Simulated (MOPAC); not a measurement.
# PM6-D3H4X (COSMO dichloromethane) run of CH5BrO2Si (SMILES O[SiH2]C(O)Br)

What is the vertical ionisation energy of CH5BrO2Si at PM6-D3H4X (COSMO dichloromethane)? 

Program for the calculation: MOPAC 23.2.5.

4 further runs of the same task are left out: 1 that didn't finish, 3 set aside as unsound or not needed.

**1. Starting point**

CH5BrO2Si: 10 atoms, total charge 0, spin state singlet. As SMILES, `O[SiH2]C(O)Br`. Geometry: a rough force-field guess. This is one conformer, not always the lowest.

Bond lengths: O1–Si2 1.653 Å, Si2–C3 1.858 Å, C3–O4 1.504 Å, C3–Br5 1.941 Å, O1–H6 1.045 Å, Si2–H7 1.490 Å, Si2–H8 1.472 Å, C3–H9 1.073 Å, O4–H10 1.033 Å. Some angles: O1–Si2–C3 113.3°, Si2–C3–O4 119.7°, Si2–C3–Br5 109.1°, O4–C3–Br5 106.8°, O1–Si2–H7 106.7°, O1–Si2–H8 110.3°, C3–Si2–H7 110.2°, C3–Si2–H8 108.1°, Si2–O1–H6 112.2°, Si2–C3–H9 113.6°.

**2. Energy and one-electron properties at PM6-D3H4X (COSMO dichloromethane)**

Contents of mol.mop:

```
PM6-D3H4X ENPART SUPER EPS=8.93 1SCF AUX(PRECISION=6) T=10M THREADS=1
CH5BrO2Si
O[SiH2]C(O)Br
O     -1.480000 +1    -1.024000 +1     0.718200 +1
Si    -0.501200 +1    -0.700100 +1    -0.574100 +1
C      0.834400 +1     0.533000 +1    -0.191600 +1
O      1.844700 +1     0.230100 +1     0.879900 +1
Br     0.016100 +1     2.231400 +1     0.272300 +1
H     -2.176500 +1    -0.263400 +1     0.886400 +1
H      0.100800 +1    -1.997100 +1    -0.991800 +1
H     -1.296100 +1    -0.179600 +1    -1.698300 +1
H      1.464700 +1     0.756200 +1    -1.030300 +1
H      1.276100 +1     0.362300 +1     1.732300 +1
```

Launch:

```
$ mopac mol.mop
```

mol.out:

```text
MOPAC v23.2.5
PM6-D3H4X CALCULATION RESULTS

 *  PM6-D3H4   - CORRECT DISPERSION AND HYDROGEN BOND TERMS USING THE D3H4 METHOD
 *  EPS=8.93   - USE COSMO IMPLICIT SOLVATION MODEL
 *  1SCF       - DO 1 SCF AND THEN STOP
 *  THREADS=1  - MULTI-THREADING NOT USED
 *  AUX        - OUTPUT AUXILIARY INFORMATION
 *  ENPART     - ENERGY TO BE PARTITIONED INTO COMPONENTS
 *  SUPER      - PRINT SUPERDELOCALIZABILITIES
PM6-D3H4X ENPART SUPER EPS=8.93 1SCF AUX(PRECISION=6) T=10M THREADS=1
 CH5BrO2Si
 O[SiH2]C(O)Br
   ATOM   CHEMICAL          X               Y               Z
  NUMBER   SYMBOL      (ANGSTROMS)     (ANGSTROMS)     (ANGSTROMS)

     1       O         -1.48000000  *  -1.02400000  *   0.71820000  *
     2      Si         -0.50120000  *  -0.70010000  *  -0.57410000  *
     3       C          0.83440000  *   0.53300000  *  -0.19160000  *
     4       O          1.84470000  *   0.23010000  *   0.87990000  *
     5      Br          0.01610000  *   2.23140000  *   0.27230000  *
     6       H         -2.17650000  *  -0.26340000  *   0.88640000  *
     7       H          0.10080000  *  -1.99710000  *  -0.99180000  *
     8       H         -1.29610000  *  -0.17960000  *  -1.69830000  *
     9       H          1.46470000  *   0.75620000  *  -1.03030000  *
    10       H          1.27610000  *   0.36230000  *   1.73230000  *

          CARTESIAN COORDINATES

    NO.       ATOM           X           Y           Z

     1         O         -1.4800     -1.0240      0.7182
     2        Si         -0.5012     -0.7001     -0.5741
     3         C          0.8344      0.5330     -0.1916
     4         O          1.8447      0.2301      0.8799
     5        Br          0.0161      2.2314      0.2723
     6         H         -2.1765     -0.2634      0.8864
     7         H          0.1008     -1.9971     -0.9918
     8         H         -1.2961     -0.1796     -1.6983
     9         H          1.4647      0.7562     -1.0303
    10         H          1.2761      0.3623      1.7323

           Empirical Formula: C H5 O2 Si Br  =    10 atoms

      MOLECULAR POINT GROUP   :   C1

      RHF CALCULATION, NO. OF DOUBLY OCCUPIED LEVELS = 16

 -------------------------------------------------------------------------------
 PM6-D3H4X ENPART SUPER EPS=8.93 1SCF AUX(PRECISION=6) T=10M THREADS=1
 CH5BrO2Si
 O[SiH2]C(O)Br

     1SCF WAS SPECIFIED, SO BFGS WAS NOT USED
     SCF FIELD WAS ACHIEVED

                              PM6-D3H4X CALCULATION

          FINAL HEAT OF FORMATION =       -111.09772 KCAL/MOL =    -464.83286 KJ/MOL
          VAN DER WAALS AREA      =        135.10 SQUARE ANGSTROMS

          DIELECTRIC ENERGY       =         -0.40186 EV
          COSMO AREA              =        135.10 SQUARE ANGSTROMS
          COSMO VOLUME            =        131.03 CUBIC ANGSTROMS

          IONIZATION POTENTIAL    =         10.208198 EV
          HOMO LUMO ENERGIES (EV) =        -10.208 -0.684
          NO. OF FILLED LEVELS    =         16
          MOLECULAR WEIGHT        =        157.0388         POINT GROUP:  C1

          MOLECULAR DIMENSIONS (Angstroms)

            Atom       Atom       Distance
            H     7   Br     5     4.41422
            H     9    H     6     4.22416
            H     8    H    10     4.01540

          SCF CALCULATIONS        =          2

          WALL-CLOCK TIME         =      0.023 SECONDS
          COMPUTATION TIME        =      0.024 SECONDS

   ATOM   CHEMICAL          X               Y               Z
  NUMBER   SYMBOL      (ANGSTROMS)     (ANGSTROMS)     (ANGSTROMS)

     1       O         -1.48000000  *  -1.02400000  *   0.71820000  *
     2      Si         -0.50120000  *  -0.70010000  *  -0.57410000  *
     3       C          0.83440000  *   0.53300000  *  -0.19160000  *
     4       O          1.84470000  *   0.23010000  *   0.87990000  *
     5      Br          0.01610000  *   2.23140000  *   0.27230000  *
     6       H         -2.17650000  *  -0.26340000  *   0.88640000  *
     7       H          0.10080000  *  -1.99710000  *  -0.99180000  *
     8       H         -1.29610000  *  -0.17960000  *  -1.69830000  *
     9       H          1.46470000  *   0.75620000  *  -1.03030000  *
    10       H          1.27610000  *   0.36230000  *   1.73230000  *

                             CARTESIAN COORDINATES

   1    O       -1.480000000    -1.024000000     0.718200000
   2   Si       -0.501200000    -0.700100000    -0.574100000
   3    C        0.834400000     0.533000000    -0.191600000
   4    O        1.844700000     0.230100000     0.879900000
   5   Br        0.016100000     2.231400000     0.272300000
   6    H       -2.176500000    -0.263400000     0.886400000
   7    H        0.100800000    -1.997100000    -0.991800000
   8    H       -1.296100000    -0.179600000    -1.698300000
   9    H        1.464700000     0.756200000    -1.030300000
  10    H        1.276100000     0.362300000     1.732300000

           Empirical Formula: C H5 O2 Si Br  =    10 atoms

      MOLECULAR POINT GROUP   :   C1

                  EIGENVALUES
 -29.87038 -29.53286 -27.41279 -24.25571 -19.03842 -17.78358 -16.53969 -15.83520
 -14.22779 -13.78425 -13.18570 -12.83990 -11.48796 -11.28831 -10.85475 -10.20820
  -0.68391  -0.25268   0.19507   0.75501   1.24896   1.45337   1.83235   2.33242
   3.50406   4.31392   4.54469   4.64402   5.00170   5.30699 113.48794 113.55725
 113.63796 113.67320 113.73453

           SUPERDELOCALIZABILITIES

 Mulliken electronegativity:        5.446054
 Parr & Pople absolute hardness:    4.762144
 Schuurmann MO shift alpha:        -5.446054

 Ehomo:                           -10.208198
 Elumo:                            -0.683910

  a   n        Dn(r)        De(r)   q(r) - Z(r)

  O   1    -0.165169    -0.621365    -6.604988
 Si   2    -2.094223    -0.418180    -3.583670
  C   3    -1.071416    -0.096975    -0.690334
  O   4    -0.684489    -0.354618    -3.368799
 Br   5    -0.488834    -1.690729   -14.655845

 Total:    -4.504132    -3.181867

  a   n        piS(r)

  O   1    -0.114797
 Si   2    -0.306348
  C   3    -0.224646
  O   4    -0.112084
 Br   5    -0.104013

 Total:    -0.861888

  a   n       homo-1         homo         lumo       lumo+1

  O   1     0.954612     0.450070     0.188571     3.201927
 Si   2    16.101237    10.490098    19.255438    86.359956
  C   3     6.785322     1.090508    13.020102    31.465165
  O   4     0.321194    26.653114    41.241580     7.738449
 Br   5    61.582278    60.235178    38.574299     2.907020

              NET ATOMIC CHARGES AND DIPOLE CONTRIBUTIONS

  ATOM NO.   TYPE          CHARGE      No. of ELECS.   s-Pop       p-Pop       d-Pop
    1          O          -0.604985        6.6050     1.70932     4.89567
    2         Si           0.416337        3.5837     1.13355     1.53649     0.91362
    3          C          -0.093819        4.0938     1.16825     2.92557
    4          O          -0.532857        6.5329     1.86754     4.66532
    5         Br          -0.183180        7.1832     1.98729     5.18740     0.00850
    6          H           0.412443        0.5876     0.58756
    7          H           0.022287        0.9777     0.97771
    8          H           0.026297        0.9737     0.97370
    9          H           0.194095        0.8059     0.80590
   10          H           0.343380        0.6566     0.65662
 DIPOLE           X         Y         Z       TOTAL
 POINT-CHG.    -2.808    -0.673    -2.308     3.696
 HYBRID         0.214     1.496     1.652     2.240
 SUM           -2.593     0.824    -0.656     2.799

          ATOMIC ORBITAL ELECTRON POPULATIONS

     Atom    s        px        py        pz      x^2-y^2     xz        z^2       yz        xy
    1  O   1.70932   1.58195   1.59371   1.72001
    2 Si   1.13355   0.48859   0.61641   0.43149   0.10247   0.24508   0.18946   0.15332   0.22329
    3  C   1.16825   1.04788   0.92938   0.94831
    4  O   1.86754   1.42251   1.91944   1.32336
    5 Br   1.98729   1.85438   1.39697   1.93605   0.00214   0.00069   0.00103   0.00177   0.00286
    6  H   0.58756
    7  H   0.97771
    8  H   0.97370
    9  H   0.80590
   10  H   0.65662

            For more detail of energy partitioning, add keyword 'LARGE'

                    Total contribution from hydrogen bonds:        -0.010 disp.:    1.453 Tot:     1.444 kcal/mol

***  SUMMARY OF ENERGY PARTITION  ***
 ---------------------------------------
     ONE-CENTER TERMS

 ELECTRON-NUCLEAR  (ONE-ELECTRON)        -1658.3301 EV
 ELECTRON-ELECTRON (TWO-ELECTRON)          687.2768 EV

 TOTAL OF ONE-CENTER TERMS                -971.0532 EV
 ---------------------------------------
     TWO-CENTER TERMS

 RESONANCE ENERGY                         -107.1190 EV
 EXCHANGE ENERGY                           -38.7277 EV

 EXCHANGE + RESONANCE ENERGY:             -145.8467 EV

 ELECTRON-ELECTRON REPULSION              2007.0252 EV
 ELECTRON-NUCLEAR ATTRACTION             -4100.4564 EV
 NUCLEAR-NUCLEAR REPULSION                2135.0338 EV

 TOTAL ELECTROSTATIC INTERACTION            41.6026 EV

 GRAND TOTAL OF TWO-CENTER TERMS          -104.2441 EV
 ---------------------------------------
 ETOT (EONE + ETWO)                      -1075.2973 EV

 *                    *
 * JOB ENDED NORMALLY *
 *                    *

 TOTAL JOB TIME:             0.04 SECONDS

 == MOPAC DONE ==
```

Wall time 0.06 s (1 thread of Arm Neoverse N1, shared host).

Atomic charges (e):

```tsv
atom	program's own
O1	-0.605
Si2	+0.416
C3	-0.094
O4	-0.533
Br5	-0.183
H6	+0.412
H7	+0.022
H8	+0.026
H9	+0.194
H10	+0.343
```

(Continued in part 2 of 2.)
